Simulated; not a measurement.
# InRh: the cost of one run

Program: an electronic-structure code. Level of theory: DFT PBEsol, scalar-relativistic, plane waves, PAW. These are calculated values, not measurements.

### 1 The starting structure

Symmetry: Pm-3m, No. 221, cubic system. Conventional cell: a = 3.196 Å, b = 3.196 Å, c = 3.196 Å, α = 90.00°, β = 90.00°, γ = 90.00°. Around In (site symmetry m-3m) lie 8 Rh at 2.77 Å. Rh (site symmetry m-3m) has 8 In at 2.77 Å in its first shell of neighbours.

As a file:

```cif
data_structure
_symmetry_space_group_name_H-M 'Pm-3m'
_symmetry_Int_Tables_number 221
_cell_length_a 3.1960
_cell_length_b 3.1960
_cell_length_c 3.1960
_cell_angle_alpha 90.000
_cell_angle_beta 90.000
_cell_angle_gamma 90.000
_cell_volume 32.65
loop_
_atom_site_label
_atom_site_type_symbol
_atom_site_symmetry_multiplicity
_atom_site_Wyckoff_symbol
_atom_site_fract_x
_atom_site_fract_y
_atom_site_fract_z
_atom_site_occupancy
In1 In 1 b 0.50000 0.50000 0.50000 1
Rh1 Rh 1 a 0.00000 0.00000 0.00000 1
```

The cell is taken as given, not relaxed at this level.

### 2 The scan: one atom moved over a plane

Atom 2 (Rh) is moved by p along (1.000, 0.000, 0.000) and q along (0.000, 1.000, 0.000) (Å), all else fixed; its images in the other cells move with it. Points alike by symmetry are run once.

### 3 At p = -0.300, q = -0.300

input.yaml

```yaml
crystal:
  lattice:
    - [3.196, 0.0, 0.0]
    - [0.0, 3.196, 0.0]
    - [0.0, 0.0, 3.196]
  atoms:
    - { symbol: In, position: [0.5, 0.5, 0.5] }
    - { symbol: Rh, position: [-0.0938673342, -0.0938673342, 0.0] }
basis:
  ecutwfc: 420
kpoints:
  mp_grid: { grid: [16, 16, 16] }
hamiltonian:
  xc: pbesol
scf:
  occupations: { method: gaussian, width: 0.15 }
output:
  forces: true
  stress: true
  eigenvalues: true
```

Command:

```console
dft run input.yaml --threads 1 --pin off --max-ram 2560MiB --backend cpu --events-out ev --progress --plain --runs-dir out
```

**Question.** How long does this run take on 1 thread of Arm Neoverse V2, shared host, and how much memory does it need?

About 28 s, with a peak of 0.66 GiB.
